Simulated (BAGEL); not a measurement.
# As4 (SMILES [As]12[As]3[As]1[As]23) at HF/3-21G (density fitting with cc-pvqz-jkfit)

Aim: the vertical singlet–triplet gap of As4 at HF/3-21G (density fitting with cc-pvqz-jkfit), from 2 runs. 

The calculation is run with BAGEL 1.2.2.

4 further runs of the same task are left out: 2 that didn't finish, 2 set aside as unsound or not needed.

## Step 1: The structure to begin with

As4 has 4 atoms, charge 0, and is taken as a singlet. As SMILES, `[As]12[As]3[As]1[As]23`. Geometry: relaxed at PBE0-D4/def2-TZVP.

Bond lengths: As1–As2 2.424 Å, As1–As3 2.424 Å, As2–As3 2.424 Å, As1–As4 2.424 Å, As2–As4 2.424 Å, As3–As4 2.424 Å. Some angles: As1–As2–As3 60.0°, As1–As2–As4 60.0°, As3–As2–As4 60.0°, As2–As1–As3 60.0°, As2–As1–As4 60.0°, As3–As1–As4 60.0°, As1–As3–As2 60.0°, As1–As3–As4 60.0°, As2–As3–As4 60.0°, As1–As4–As2 60.0°.

## Step 2: A single-point energy at HF/3-21G (density fitting with cc-pvqz-jkfit)

Contents of job.json:

```json
{ "bagel" : [

{
  "title" : "molecule",
  "basis" : "3-21g",
  "df_basis" : "cc-pvqz-jkfit",
  "angstrom" : true,
  "geometry" : [
    { "atom" : "As", "xyz" : [       0.408230,      -1.037610,       0.980150 ] },
    { "atom" : "As", "xyz" : [      -0.244980,       1.281220,       0.708840 ] },
    { "atom" : "As", "xyz" : [      -1.243230,      -0.430680,      -0.687660 ] },
    { "atom" : "As", "xyz" : [       1.079970,       0.187070,      -1.001320 ] }
  ]
},

{ "title" : "hf" },

{ "title" : "print", "file" : "orbitals.molden", "orbitals" : true }

]}
```

Run with:

```bash
BAGEL_NUM_THREADS=1 BAGEL job.json > job.out
```

The log of the run:

```text
* using 1 threads per process

  ===============================================================
  ===============================================================

  *** Geometry ***

  { "atom" : "As", "xyz" : [      0.771443,     -1.960799,      1.852215 ] },
  { "atom" : "As", "xyz" : [     -0.462945,      2.421155,      1.339513 ] },
  { "atom" : "As", "xyz" : [     -2.349364,     -0.813867,     -1.299489 ] },
  { "atom" : "As", "xyz" : [      2.040848,      0.353511,     -1.892221 ] },

  Number of auxiliary basis functions:      872

  Since a DF basis is specified, we compute 2- and 3-index integrals:
    o Being stored without compression. Storage requirement is 0.054 GB

  Number of basis functions:       88
  Number of electrons      :      132

    * METHOD: MOLECULE                             0.41

  *** RHF ***

  === Nuclear Repulsion ===
  1426.2375139597

      * DIIS with orbital gradients will be used.

  === RHF iteration (3-21g) ===
      0      -8893.67674066          0.00377951           0.29
      1      -8893.71071168          0.00071043           0.29
      2      -8893.71241606          0.00024395           0.29
      3      -8893.71274990          0.00004810           0.29
      4      -8893.71276108          0.00000522           0.29
      5      -8893.71276117          0.00000047           0.30
      6      -8893.71276117          0.00000004           0.29
      7      -8893.71276117          0.00000001           0.29
    * SCF iteration converged.

    * Permanent dipole moment:
           (    0.000000,    -0.000002,    -0.000000) a.u.

    * METHOD: HF                                   2.70

    * METHOD: PRINT                                0.01

  ===============================================================
```

Run time: 3.3 s. Hardware: 1 thread of AMD EPYC 9R45 (Zen 5), shared host; peak memory 0.32 GiB.

## Step 3: The triplet

Changes to job.json since step 2:

```diff
@@ -6,3 +6,3 @@
   "df_basis" : "cc-pvqz-jkfit",
-  "angstrom" : true,
+  "angstrom" : "true",
   "geometry" : [
@@ -15,5 +15,5 @@
 
-{ "title" : "hf" },
+{ "title" : "uhf", "nopen" : 2 },
 
-{ "title" : "print", "file" : "orbitals.molden", "orbitals" : true }
+{ "title" : "print", "file" : "orbitals.molden", "orbitals" : "true" }
```

Run with:

```bash
BAGEL_NUM_THREADS=1 BAGEL job.json > job.out
```

The log of the run:

```text
* using 1 threads per process

  ===============================================================
  ===============================================================

  *** Geometry ***

  { "atom" : "As", "xyz" : [      0.771443,     -1.960799,      1.852215 ] },
  { "atom" : "As", "xyz" : [     -0.462945,      2.421155,      1.339513 ] },
  { "atom" : "As", "xyz" : [     -2.349364,     -0.813867,     -1.299489 ] },
  { "atom" : "As", "xyz" : [      2.040848,      0.353511,     -1.892221 ] },

  Number of auxiliary basis functions:      872

  Since a DF basis is specified, we compute 2- and 3-index integrals:
    o Being stored without compression. Storage requirement is 0.054 GB

  Number of basis functions:       88
  Number of electrons      :      132

    * METHOD: MOLECULE                             0.39

  *** Open-shell HF ***

  === Nuclear Repulsion ===
  1426.2375139597

      * DIIS with orbital gradients will be used.

  === UHF iteration (3-21g) ===
      0      -8893.49751960          0.00902267           0.55
      1      -8893.55118981          0.00225002           0.56
      2      -8893.55671994          0.00155390           0.56
      3      -8893.55854829          0.00052828           0.56
      4      -8893.55982291          0.00045527           0.55
      5      -8893.56102949          0.00039620           0.55
      6      -8893.56194253          0.00038426           0.55
      7      -8893.56344474          0.00033562           0.56
      8      -8893.56608766          0.00022423           0.56
      9      -8893.56590170          0.00030097           0.57
     10      -8893.56689854          0.00022471           0.57
     11      -8893.56737011          0.00015196           0.56
     12      -8893.56752935          0.00022381           0.57
     13      -8893.56767826          0.00014203           0.56
     14      -8893.56742426          0.00018359           0.57
     15      -8893.56770551          0.00014170           0.56
[... 66 lines of this table left out ...]
     82      -8893.56783666          0.00000002           0.55
     83      -8893.56783666          0.00000002           0.55
     84      -8893.56783666          0.00000002           0.56
     85      -8893.56783666          0.00000001           0.56
     86      -8893.56783666          0.00000001           0.56
     87      -8893.56783666          0.00000001           0.56
     88      -8893.56783666          0.00000001           0.57
     89      -8893.56783666          0.00000001           0.57
    * SCF iteration converged.

    * S^2 (UHF) is 2.1326

    * Permanent dipole moment:
           (   -0.031443,     0.135850,     0.034643) a.u.

    * METHOD: UHF                                 51.12

    * METHOD: PRINT                                0.01

  ===============================================================
```

Wall time 52 s (1 thread of AMD EPYC 9R45 (Zen 5), shared host); peak memory 0.32 GiB.

## Step 4: Outcome

At HF/3-21G (density fitting with cc-pvqz-jkfit):

```
                                        quantity           value
                           singlet: total energy  -8893.71276 Eh
                          singlet: dipole moment          0.00 D
                            singlet: HOMO energy        -9.34 eV
                            singlet: LUMO energy         1.69 eV
                          singlet: HOMO–LUMO gap        11.02 eV
                           triplet: total energy  -8893.56784 Eh
                          triplet: dipole moment          0.37 D
                                   triplet: ⟨S²⟩           2.133
vertical energy of the triplet above the singlet        3.944 eV
```

At this shape the triplet lies 3.94 eV (91 kcal/mol) above the singlet. ⟨S²⟩ (triplet) is 2.13 where a pure triplet has 2.00: the reference is spin-contaminated.
